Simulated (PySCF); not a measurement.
# C₄H₅BS: core binding energies at several levels of theory

Aim: compute the core binding energies of C₄H₅BS (`Bc1ccsc1`) at several levels, and see how far they spread and what each costs.

The runs use PySCF 2.14.0, with density-fitted response routines of our own; the level of theory stands in each step. All values are computed, except where a source is named. Atoms count from 0, in the outputs and in this text.

**1. Starting geometry**

11 atoms, charge 0, multiplicity 1; geometry from: GFN2-xTB. The atoms were then displaced at random by about 0.01 Å, so the start is not that level's minimum.

Bonds of the start (Å): B0–C1 1.56, C1–C2 1.44, C2–C3 1.30, C3–S4 1.72, S4–C5 1.71, C5–C1 1.38, B0–H6 1.14, B0–H7 1.19, C2–H8 1.09, C3–H9 1.11, C5–H10 1.06.

**2. Optimising the geometry at PBE0-D3(BJ)/def2-SVP**

The job: settings as JSON, then the geometry in Å.

```
{"job": {"xc": "PBE0", "basis": "def2-SVP", "d3": "d3bj", "grid": 1, "shake": 0.01, "kind": "geom"}, "charge": 0, "multiplicity": 1}
B      1.946730    -0.132090     0.138390
C      0.408680     0.076120    -0.033170
C     -0.618670    -0.823080     0.420980
C     -1.823780    -0.412640     0.150680
S     -1.880220     1.087240    -0.695780
C     -0.174040     1.163560    -0.655580
H      2.350610    -1.057720     0.676550
H      2.675210     0.708080    -0.288470
H     -0.375260    -1.730900     0.966350
H     -2.789280    -0.899240     0.395290
H      0.318140     1.994850    -1.090910
```

On the command line:

```
$ OMP_NUM_THREADS=1 python probes_run.py task.json out
```

The driver reads the jobs from task.json and runs them one after another.

Standard output:

```text
step   0  E = -577.83063442  max force = 0.088653
step   1  E = -577.83875002  max force = 0.016195
step   2  E = -577.83904195  max force = 0.005579
step   3  E = -577.83908488  max force = 0.006021
step   4  E = -577.83919350  max force = 0.001117
step   5  E = -577.83920120  max force = 0.000628
step   6  E = -577.83920695  max force = 0.000252
optimisation converged
```

Run time: 52 s. Hardware: 1 thread of Arm Neoverse N1, shared host; peak memory 0.47 GiB.

Relaxation path:

| step | energy from step 0 (eV) | largest force component (eV/Å) |
| --- | --- | --- |
| 0 | 0.0000 | 4.5587 |
| 1 | -0.2208 | 0.8328 |
| 2 | -0.2288 | 0.2869 |
| 3 | -0.2299 | 0.3096 |
| 4 | -0.2329 | 0.0574 |
| 5 | -0.2331 | 0.0323 |
| 6 | -0.2333 | 0.0130 |

Close pairs (by a distance rule), those that changed most:

| bond | before (Å) | after (Å) | change (Å) |
| --- | --- | --- | --- |
| B0–H6 | 1.144 | 1.210 | +0.066 |
| C2–C3 | 1.301 | 1.364 | +0.063 |
| B0–C1 | 1.562 | 1.531 | -0.031 |
| C5–H10 | 1.060 | 1.090 | +0.031 |
| C3–H9 | 1.109 | 1.089 | -0.019 |
| B0–H7 | 1.191 | 1.210 | +0.019 |
| C1–C5 | 1.382 | 1.388 | +0.007 |
| S4–C5 | 1.708 | 1.703 | -0.005 |

The next job starts from the end point, and lists it.

```
                         at the end point                value
  point group (found at 0.08 Å tolerance)                   Cs
rotational constants (GHz, main isotopes)  6.982, 2.612, 1.901
                        dipole moment (D)                 1.40
```

**3. X-ray photoelectron lines: SCAN, X2C**

The job: settings as JSON, then the geometry in Å.

```
{"job": {"kind": "xps"}, "charge": 0, "multiplicity": 1}
B      1.954045    -0.283943     0.332028
C      0.445218    -0.156981     0.107726
C     -0.572909    -1.083640     0.525354
C     -1.836229    -0.694645     0.187741
S     -1.824888     0.814909    -0.650285
C     -0.128568     0.923703    -0.548320
H      2.412587    -1.239355     0.915850
H      2.699014     0.576680    -0.078268
H     -0.354347    -2.009241     1.060431
H     -2.780240    -1.202797     0.381281
H      0.392784     1.780484    -0.976150
```

Level: delta-SCF UKS SCAN, pcX-2 on the ionised atom, pcseg-1 elsewhere, spin-free X2C.

Standard output:

```text
ground state, core basis on atom 0 (B), 144 functions
  cycle   1  E = -579.30642869  |g| = 4.32e-01
  cycle   2  E = -579.14486887  |g| = 8.22e-01
  cycle   3  E = -579.35668207  |g| = 1.52e-01
  cycle   4  E = -579.36335245  |g| = 5.55e-02
  cycle   5  E = -579.36412166  |g| = 1.99e-02
  cycle   6  E = -579.36423051  |g| = 5.40e-03
  cycle   7  E = -579.36423880  |g| = 2.22e-03
  cycle   8  E = -579.36423697  |g| = 1.29e-03
  cycle   9  E = -579.36423933  |g| = 3.26e-04
  E(ground) = -579.38793736 Eh
hole in B 1s of atom 0
  cycle   1  E = -571.75995054  |g| = 1.15e+00
  cycle   2  E = -570.01950362  |g| = 1.92e+00
  cycle   3  E = -571.92690236  |g| = 6.06e-01
  cycle   4  E = -572.11617422  |g| = 3.40e-01
  cycle   5  E = -572.17569954  |g| = 1.73e-01
  cycle   6  E = -572.19262890  |g| = 5.47e-02
  cycle   7  E = -572.19470473  |g| = 4.64e-02
  cycle   8  E = -572.19611294  |g| = 2.38e-02
  cycle   9  E = -572.19704101  |g| = 2.71e-02
  cycle  10  E = -572.19787436  |g| = 1.71e-02
  cycle  11  E = -572.19821992  |g| = 8.05e-03
  cycle  12  E = -572.19834791  |g| = 4.60e-03
  cycle  13  E = -572.19840452  |g| = 2.04e-03
  cycle  14  E = -572.19841357  |g| = 1.97e-03
  cycle  15  E = -572.19841789  |g| = 9.17e-04
  cycle  16  E = -572.19841790  |g| = 3.38e-04
  E(ion) = -572.22217158 Eh   <S^2> = 1.1862   hole on atom = 1.000   binding energy = 194.990 eV
ground state, core basis on atom 1 (C), 144 functions
  cycle   1  E = -579.37497662  |g| = 5.87e-02
  cycle   2  E = -579.37473284  |g| = 3.50e-02
  cycle   3  E = -579.37457903  |g| = 4.13e-02
  cycle   4  E = -579.37506025  |g| = 9.25e-03
  cycle   5  E = -579.37508457  |g| = 7.46e-04
  cycle   6  E = -579.37508446  |g| = 3.87e-04
  E(ground) = -579.39792305 Eh
hole in C 1s of atom 1
  cycle   1  E = -568.12837738  |g| = 1.52e+00
  cycle   2  E = -566.83089224  |g| = 2.15e+00
  cycle   3  E = -568.45944068  |g| = 6.46e-01
  cycle   4  E = -568.53113712  |g| = 5.39e-01
  cycle   5  E = -568.70580411  |g| = 1.29e-01
  cycle   6  E = -568.71018075  |g| = 8.37e-02
  cycle   7  E = -568.71437224  |g| = 1.39e-02
  cycle   8  E = -568.71449973  |g| = 6.46e-03
  cycle   9  E = -568.71454669  |g| = 3.73e-03
  cycle  10  E = -568.71458177  |g| = 2.62e-03
  cycle  11  E = -568.71460051  |g| = 2.19e-03
  cycle  12  E = -568.71461314  |g| = 9.81e-04
  cycle  13  E = -568.71461347  |g| = 3.61e-04
  E(ion) = -568.73669817 Eh   <S^2> = 0.7849   hole on atom = 1.000   binding energy = 290.107 eV
ground state, core basis on atom 2 (C), 144 functions
  cycle   1  E = -579.37539690  |g| = 5.98e-02
  cycle   2  E = -579.37517978  |g| = 3.68e-02
  cycle   3  E = -579.37520012  |g| = 3.43e-02
  cycle   4  E = -579.37549617  |g| = 1.05e-02
  cycle   5  E = -579.37552654  |g| = 9.77e-04
  cycle   6  E = -579.37552826  |g| = 3.44e-04
  E(ground) = -579.39809252 Eh
hole in C 1s of atom 2
  cycle   1  E = -568.11212322  |g| = 1.52e+00
  cycle   2  E = -566.86997186  |g| = 2.11e+00
  cycle   3  E = -568.46327113  |g| = 6.22e-01
  cycle   4  E = -568.53373374  |g| = 5.09e-01
  cycle   5  E = -568.69386326  |g| = 1.08e-01
  cycle   6  E = -568.69648848  |g| = 7.18e-02
  cycle   7  E = -568.69956209  |g| = 1.99e-02
  cycle   8  E = -568.69982412  |g| = 7.87e-03
  cycle   9  E = -568.69988914  |g| = 5.25e-03
  cycle  10  E = -568.69993579  |g| = 3.41e-03
  cycle  11  E = -568.69996252  |g| = 1.99e-03
  cycle  12  E = -568.69997507  |g| = 9.49e-04
  cycle  13  E = -568.69997584  |g| = 5.41e-04
  cycle  14  E = -568.69997694  |g| = 3.94e-04
  E(ion) = -568.72208455 Eh   <S^2> = 0.7954   hole on atom = 1.000   binding energy = 290.509 eV
ground state, core basis on atom 3 (C), 144 functions
  cycle   1  E = -579.37555489  |g| = 6.05e-02
  cycle   2  E = -579.37520925  |g| = 4.37e-02
  cycle   3  E = -579.37523835  |g| = 4.12e-02
  cycle   4  E = -579.37566460  |g| = 1.16e-02
  cycle   5  E = -579.37570585  |g| = 1.31e-03
  cycle   6  E = -579.37570660  |g| = 4.46e-04
  E(ground) = -579.39860290 Eh
hole in C 1s of atom 3
  cycle   1  E = -568.08939869  |g| = 1.52e+00
  cycle   2  E = -566.54646668  |g| = 2.26e+00
  cycle   3  E = -568.44825817  |g| = 6.38e-01
  cycle   4  E = -568.50378934  |g| = 5.35e-01
  cycle   5  E = -568.67858630  |g| = 1.19e-01
  cycle   6  E = -568.68465504  |g| = 4.48e-02
  cycle   7  E = -568.68561131  |g| = 2.23e-02
  cycle   8  E = -568.68589393  |g| = 8.84e-03
  cycle   9  E = -568.68595836  |g| = 6.02e-03
  cycle  10  E = -568.68602060  |g| = 3.70e-03
  cycle  11  E = -568.68606780  |g| = 2.31e-03
  cycle  12  E = -568.68609259  |g| = 1.44e-03
  cycle  13  E = -568.68609738  |g| = 6.70e-04
  cycle  14  E = -568.68609928  |g| = 2.64e-04
  E(ion) = -568.70912095 Eh   <S^2> = 0.8011   hole on atom = 1.000   binding energy = 290.876 eV
ground state, core basis on atom 4 (S), 155 functions
  cycle   1  E = -579.52422262  |g| = 4.05e-01
  cycle   2  E = -579.52380880  |g| = 5.54e-02
  cycle   3  E = -579.52199995  |g| = 9.79e-02
  cycle   4  E = -579.52458451  |g| = 1.05e-02
  cycle   5  E = -579.52458212  |g| = 9.88e-03
  cycle   6  E = -579.52461037  |g| = 4.83e-04
  cycle   7  E = -579.52461205  |g| = 2.69e-04
  E(ground) = -579.53289580 Eh
hole in S 1s of atom 4
  cycle   1  E = -487.24029489  |g| = 5.08e+00
  cycle   2  E = -484.65187135  |g| = 2.95e+00
  cycle   3  E = -469.54742122  |g| = 4.11e+00
  cycle   4  E = -488.34732451  |g| = 4.66e-01
  cycle   5  E = -488.35792683  |g| = 4.50e-01
  cycle   6  E = -488.45513067  |g| = 1.01e-01
  cycle   7  E = -488.45651822  |g| = 8.75e-02
  cycle   8  E = -488.46072866  |g| = 1.91e-02
  cycle   9  E = -488.46093604  |g| = 5.51e-03
  cycle  10  E = -488.46094831  |g| = 3.37e-03
  cycle  11  E = -488.46095289  |g| = 5.52e-04
  cycle  12  E = -488.46095222  |g| = 2.73e-04
  E(ion) = -488.46095417 Eh   <S^2> = 0.7515   hole on atom = 1.000   binding energy = 2478.194 eV
hole in S 2p of atom 4
  cycle   1  E = -572.79528326  |g| = 1.53e+00
  cycle   2  E = -570.07208184  |g| = 2.21e+00
  cycle   3  E = -571.89919560  |g| = 1.27e+00
  cycle   4  E = -573.20927951  |g| = 2.48e-01
  cycle   5  E = -573.20725136  |g| = 2.56e-01
  cycle   6  E = -573.23564909  |g| = 1.10e-01
  cycle   7  E = -573.24185826  |g| = 4.20e-02
  cycle   8  E = -573.24278980  |g| = 9.00e-03
  cycle   9  E = -573.24283604  |g| = 3.03e-03
  cycle  10  E = -573.24283940  |g| = 1.54e-03
  cycle  11  E = -573.24284249  |g| = 5.28e-04
  cycle  12  E = -573.24284244  |g| = 3.10e-04
  E(ion) = -573.25691486 Eh   <S^2> = 0.7542   hole on atom = 1.001   binding energy = 170.778 eV
  2p3/2 = 170.251 eV   2p1/2 = 171.484 eV
ground state, core basis on atom 5 (C), 144 functions
  cycle   1  E = -579.37506869  |g| = 6.60e-02
  cycle   2  E = -579.37421945  |g| = 6.47e-02
  cycle   3  E = -579.37498450  |g| = 3.80e-02
  cycle   4  E = -579.37532378  |g| = 1.75e-02
  cycle   5  E = -579.37541340  |g| = 2.16e-03
  cycle   6  E = -579.37541088  |g| = 4.68e-04
  E(ground) = -579.39814531 Eh
hole in C 1s of atom 5
  cycle   1  E = -568.07953379  |g| = 1.52e+00
  cycle   2  E = -566.57442598  |g| = 2.26e+00
  cycle   3  E = -568.45798602  |g| = 6.28e-01
  cycle   4  E = -568.48142396  |g| = 5.59e-01
  cycle   5  E = -568.67549524  |g| = 1.20e-01
  cycle   6  E = -568.68180984  |g| = 4.40e-02
  cycle   7  E = -568.68226420  |g| = 3.41e-02
  cycle   8  E = -568.68304143  |g| = 7.85e-03
  cycle   9  E = -568.68311800  |g| = 4.88e-03
  cycle  10  E = -568.68318647  |g| = 3.44e-03
  cycle  11  E = -568.68324174  |g| = 2.71e-03
  cycle  12  E = -568.68326801  |g| = 1.92e-03
  cycle  13  E = -568.68327991  |g| = 8.68e-04
  cycle  14  E = -568.68328321  |g| = 3.14e-04
  E(ion) = -568.70624200 Eh   <S^2> = 0.8108   hole on atom = 1.000   binding energy = 290.942 eV
```

Run time: 77 s. Hardware: 1 thread of Arm Neoverse N1, shared host; peak memory 0.56 GiB.

Binding energies by hole, beside the orbital energy of the ground state; the difference holds orbital relaxation and, for a density functional, its self-interaction error:

```
     hole  stands for                          environment  ΔSCF (eV; 2p as the shell's mean)  −ε (eV)   ⟨S²⟩
B1s on B0          B0               boron bonded to C, 2 H                  194.99 (doubtful)    180.0  1.186
C1s on C1          C1          substituted aromatic carbon                             290.11    273.7  0.785
C1s on C2          C2                          aromatic CH                             290.51    274.1  0.795
C1s on C3          C3  aromatic CH next to the ring sulfur                             290.88    274.8  0.801
S1s on S4          S4                 aromatic ring sulfur                            2478.19   2416.2  0.752
S2p on S4          S4                 aromatic ring sulfur                             170.66    159.3  0.754
C1s on C5          C5  aromatic CH next to the ring sulfur                             290.94    275.0  0.811
```

Doubtful: the ion did not converge, its hole moved, or its ⟨S²⟩ is well above 0.75.

With the spin-orbit splitting: S4 2p3/2 170.25, 2p1/2 171.48 eV. The table gives each 2p level as the mean over the whole 2p shell (two parts 2p3/2, one part 2p1/2), which differs a little from the single hole in the log.

**4. Core-electron binding energies: B3LYP, X2C**

Settings changed since step 3:

```diff
@@ -1,2 +1,2 @@
-{"job": {"kind": "xps"}, "charge": 0, "multiplicity": 1}
+{"job": {"kind": "xps", "xc": "B3LYP"}, "charge": 0, "multiplicity": 1}
 B      1.954045    -0.283943     0.332028
```

With the program's defaults for keys left out, this is: delta-SCF UKS B3LYP, pcX-2 on the ionised atom, pcseg-1 elsewhere, spin-free X2C.

Standard output:

```text
ground state, core basis on atom 0 (B), 144 functions
  cycle   1  E = -579.43587572  |g| = 3.41e-01
  cycle   2  E = -579.37463879  |g| = 5.62e-01
  cycle   3  E = -579.47009340  |g| = 8.32e-02
  cycle   4  E = -579.47191468  |g| = 3.31e-02
  cycle   5  E = -579.47217036  |g| = 1.13e-02
  cycle   6  E = -579.47220500  |g| = 2.00e-03
  cycle   7  E = -579.47220603  |g| = 7.21e-04
  cycle   8  E = -579.47220693  |g| = 2.51e-04
  E(ground) = -579.47211491 Eh
hole in B 1s of atom 0
  cycle   1  E = -571.85425082  |g| = 1.16e+00
  cycle   2  E = -570.26841911  |g| = 1.85e+00
  cycle   3  E = -572.05750874  |g| = 5.77e-01
  cycle   4  E = -572.26010562  |g| = 2.26e-01
  cycle   5  E = -572.28243997  |g| = 1.16e-01
  cycle   6  E = -572.28888859  |g| = 3.53e-02
  cycle   7  E = -572.28968748  |g| = 1.54e-02
  cycle   8  E = -572.28991585  |g| = 1.06e-02
  cycle   9  E = -572.29012132  |g| = 5.77e-03
  cycle  10  E = -572.29026050  |g| = 4.31e-03
  cycle  11  E = -572.29040442  |g| = 2.51e-03
  cycle  12  E = -572.29041249  |g| = 1.24e-03
  cycle  13  E = -572.29041443  |g| = 7.90e-04
  cycle  14  E = -572.29041609  |g| = 3.32e-04
  E(ion) = -572.29034486 Eh   <S^2> = 0.8888   hole on atom = 1.000   binding energy = 195.426 eV
ground state, core basis on atom 1 (C), 144 functions
  cycle   1  E = -579.48051735  |g| = 4.38e-02
  cycle   2  E = -579.48037658  |g| = 2.89e-02
  cycle   3  E = -579.48043113  |g| = 2.48e-02
  cycle   4  E = -579.48060164  |g| = 4.83e-03
  cycle   5  E = -579.48060605  |g| = 5.99e-04
  cycle   6  E = -579.48060614  |g| = 1.93e-04
  E(ground) = -579.48051623 Eh
hole in C 1s of atom 1
  cycle   1  E = -568.24056616  |g| = 1.53e+00
  cycle   2  E = -567.22456640  |g| = 2.03e+00
  cycle   3  E = -568.68466617  |g| = 4.82e-01
  cycle   4  E = -568.72583064  |g| = 3.94e-01
  cycle   5  E = -568.81539224  |g| = 7.86e-02
  cycle   6  E = -568.81769227  |g| = 3.52e-02
  cycle   7  E = -568.81839215  |g| = 7.33e-03
  cycle   8  E = -568.81841916  |g| = 2.65e-03
  cycle   9  E = -568.81842544  |g| = 9.62e-04
  cycle  10  E = -568.81842642  |g| = 7.01e-04
  cycle  11  E = -568.81842711  |g| = 2.32e-04
  E(ion) = -568.81834340 Eh   <S^2> = 0.7628   hole on atom = 1.000   binding energy = 290.133 eV
ground state, core basis on atom 2 (C), 144 functions
  cycle   1  E = -579.48096172  |g| = 4.47e-02
  cycle   2  E = -579.48086641  |g| = 2.69e-02
  cycle   3  E = -579.48093646  |g| = 2.02e-02
  cycle   4  E = -579.48104058  |g| = 4.90e-03
  cycle   5  E = -579.48104595  |g| = 3.87e-04
  E(ground) = -579.48094991 Eh
hole in C 1s of atom 2
  cycle   1  E = -568.22327602  |g| = 1.52e+00
  cycle   2  E = -567.24723544  |g| = 2.01e+00
  cycle   3  E = -568.68076013  |g| = 4.59e-01
  cycle   4  E = -568.72179916  |g| = 3.64e-01
  cycle   5  E = -568.79968622  |g| = 7.22e-02
  cycle   6  E = -568.80166767  |g| = 3.01e-02
  cycle   7  E = -568.80218487  |g| = 9.08e-03
  cycle   8  E = -568.80223294  |g| = 2.93e-03
  cycle   9  E = -568.80223953  |g| = 1.37e-03
  cycle  10  E = -568.80224140  |g| = 9.20e-04
  cycle  11  E = -568.80224334  |g| = 2.83e-04
  E(ion) = -568.80210503 Eh   <S^2> = 0.7659   hole on atom = 1.000   binding energy = 290.586 eV
ground state, core basis on atom 3 (C), 144 functions
  cycle   1  E = -579.48103604  |g| = 4.45e-02
  cycle   2  E = -579.48082497  |g| = 3.42e-02
  cycle   3  E = -579.48094313  |g| = 2.62e-02
  cycle   4  E = -579.48112266  |g| = 4.53e-03
  cycle   5  E = -579.48112998  |g| = 4.55e-04
  E(ground) = -579.48111338 Eh
hole in C 1s of atom 3
  cycle   1  E = -568.20132653  |g| = 1.53e+00
  cycle   2  E = -567.06839417  |g| = 2.11e+00
  cycle   3  E = -568.66972383  |g| = 4.70e-01
  cycle   4  E = -568.71160488  |g| = 3.63e-01
  cycle   5  E = -568.78702701  |g| = 7.40e-02
  cycle   6  E = -568.78953409  |g| = 1.50e-02
  cycle   7  E = -568.78963950  |g| = 7.35e-03
  cycle   8  E = -568.78967034  |g| = 2.23e-03
  cycle   9  E = -568.78967542  |g| = 1.20e-03
  cycle  10  E = -568.78967757  |g| = 9.25e-04
  cycle  11  E = -568.78967833  |g| = 3.29e-04
  E(ion) = -568.78963315 Eh   <S^2> = 0.7673   hole on atom = 1.000   binding energy = 290.930 eV
ground state, core basis on atom 4 (S), 155 functions
  cycle   1  E = -579.61770527  |g| = 2.25e-01
  cycle   2  E = -579.61764115  |g| = 5.24e-02
  cycle   3  E = -579.61720614  |g| = 5.65e-02
  cycle   4  E = -579.61797602  |g| = 1.65e-02
  cycle   5  E = -579.61805264  |g| = 2.82e-03
  cycle   6  E = -579.61805512  |g| = 6.27e-04
  cycle   7  E = -579.61805625  |g| = 1.68e-04
  E(ground) = -579.61812833 Eh
hole in S 1s of atom 4
  cycle   1  E = -487.41484514  |g| = 5.14e+00
  cycle   2  E = -485.50753712  |g| = 2.86e+00
  cycle   3  E = -477.12337121  |g| = 3.26e+00
  cycle   4  E = -488.57192151  |g| = 2.76e-01
  cycle   5  E = -488.58557074  |g| = 2.79e-01
  cycle   6  E = -488.62260065  |g| = 5.35e-02
  cycle   7  E = -488.62395228  |g| = 1.99e-02
  cycle   8  E = -488.62411193  |g| = 1.06e-02
  cycle   9  E = -488.62416841  |g| = 1.88e-03
  cycle  10  E = -488.62417048  |g| = 8.36e-04
  cycle  11  E = -488.62417066  |g| = 1.86e-04
  E(ion) = -488.62417140 Eh   <S^2> = 0.7516   hole on atom = 1.000   binding energy = 2476.072 eV
hole in S 2p of atom 4
  cycle   1  E = -572.91677723  |g| = 1.52e+00
  cycle   2  E = -571.16491183  |g| = 2.05e+00
  cycle   3  E = -572.81832606  |g| = 8.50e-01
  cycle   4  E = -573.30725114  |g| = 2.90e-01
  cycle   5  E = -573.33986569  |g| = 1.56e-01
  cycle   6  E = -573.35173275  |g| = 2.27e-02
  cycle   7  E = -573.35200272  |g| = 9.72e-03
  cycle   8  E = -573.35204580  |g| = 5.25e-03
  cycle   9  E = -573.35205884  |g| = 2.01e-03
  cycle  10  E = -573.35206084  |g| = 3.86e-04
  E(ion) = -573.35208895 Eh   <S^2> = 0.7526   hole on atom = 1.001   binding energy = 170.508 eV
  2p3/2 = 170.023 eV   2p1/2 = 171.246 eV
ground state, core basis on atom 5 (C), 144 functions
  cycle   1  E = -579.48076588  |g| = 4.37e-02
  cycle   2  E = -579.48054911  |g| = 3.34e-02
  cycle   3  E = -579.48062520  |g| = 2.86e-02
  cycle   4  E = -579.48085101  |g| = 2.21e-03
  cycle   5  E = -579.48085134  |g| = 5.55e-04
  cycle   6  E = -579.48084990  |g| = 1.46e-04
  E(ground) = -579.48079120 Eh
hole in C 1s of atom 5
  cycle   1  E = -568.19070466  |g| = 1.53e+00
  cycle   2  E = -566.96513167  |g| = 2.17e+00
  cycle   3  E = -568.65866105  |g| = 4.82e-01
  cycle   4  E = -568.68849267  |g| = 4.05e-01
  cycle   5  E = -568.78369749  |g| = 7.72e-02
  cycle   6  E = -568.78629325  |g| = 2.07e-02
  cycle   7  E = -568.78644844  |g| = 1.31e-02
  cycle   8  E = -568.78655765  |g| = 2.83e-03
  cycle   9  E = -568.78656635  |g| = 1.29e-03
  cycle  10  E = -568.78657088  |g| = 6.82e-04
  cycle  11  E = -568.78657197  |g| = 3.91e-04
  E(ion) = -568.78653857 Eh   <S^2> = 0.7707   hole on atom = 1.000   binding energy = 291.005 eV
```

Wall time 93 s (1 thread of Arm Neoverse N1, shared host); peak memory 0.64 GiB.

The holes in one table. −ε is the ground-state orbital energy:

```
     hole  stands for                          environment  ΔSCF (eV; 2p as the shell's mean)  −ε (eV)   ⟨S²⟩
B1s on B0          B0               boron bonded to C, 2 H                  195.43 (doubtful)    183.6  0.889
C1s on C1          C1          substituted aromatic carbon                             290.13    276.9  0.763
C1s on C2          C2                          aromatic CH                             290.59    277.4  0.766
C1s on C3          C3  aromatic CH next to the ring sulfur                             290.93    278.0  0.767
S1s on S4          S4                 aromatic ring sulfur                            2476.07   2426.4  0.752
S2p on S4          S4                 aromatic ring sulfur                             170.43    161.5  0.753
C1s on C5          C5  aromatic CH next to the ring sulfur                             291.01    278.3  0.771
```

Doubtful: the ion did not converge, its hole moved, or its ⟨S²⟩ is well above 0.75.

With the spin-orbit splitting: S4 2p3/2 170.02, 2p1/2 171.25 eV. The table gives each 2p level as the mean over the whole 2p shell (two parts 2p3/2, one part 2p1/2), which differs a little from the single hole in the log.

[end of part 1 of 4]
